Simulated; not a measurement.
## ZrB under changes of volume

One of the cells (12.568 Å³/atom); the others are scaled copies at fixed shape and fractional positions:

```
CELL_PARAMETERS angstrom
0.00000 2.32500 2.32500
2.32500 0.00000 2.32500
2.32500 2.32500 0.00000
ATOMIC_POSITIONS crystal
Zr 0.00000 0.00000 0.00000
B 0.50000 0.50000 0.50000
```

- Program: an electronic-structure code
- Functional: r2SCAN
- Potentials or basis: JTH PAW
- Cutoff: 990 eV (not typed: the program's choice for these potentials)
- k mesh: 10 × 10 × 10
- Occupations: gaussian, width 0.025 eV
- Spin: collinear spin, ferromagnetic start
- Starting moments: [0.5, 0.0] μB

| volume (Å³/atom) | energy over the lowest point (meV/atom) | pressure (GPa) |
| --- | --- | --- |
| 11.814 | 349.43 | 56.1 |
| 12.065 | 267.00 | 49.0 |
| 12.317 | 195.40 | 42.4 |
| 12.568 | 133.72 | 36.4 |
| 12.819 | 81.00 | 30.8 |
| 13.071 | ? | ? |
| 13.322 | 0.00 | 21.0 |

Q: What does the run at 13.071 Å³/atom give?

A: Energy over the lowest point 36.63 meV/atom; pressure 25.7 GPa.

Worked out: A Birch-Murnaghan fit of order 3 (a polynomial in V^(-2/3)) to the other rows has no minimum within the range. It gives 36.62 meV/atom at 13.071 Å³/atom, against the run's 36.63, and -dE/dV = 25.7 GPa, against 25.7.

Energies are extrapolated to zero smearing.

Caveats: the magnetic or orbital state may not be the lowest; the starting moments weren't kept (some runs).

Cost: 7 timed runs behind this (r2SCAN single point; inputs of 2 atoms) took 12 to 15 s of wall time each (median 13 s), on one thread of Intel Xeon Platinum 8375C (Ice Lake). Launch command: `dft run input.yaml --threads 1 --pin off --max-ram 2560MiB --backend cpu --events-out ev --progress --plain --runs-dir out`. The hosts were shared, and the program was a development build.
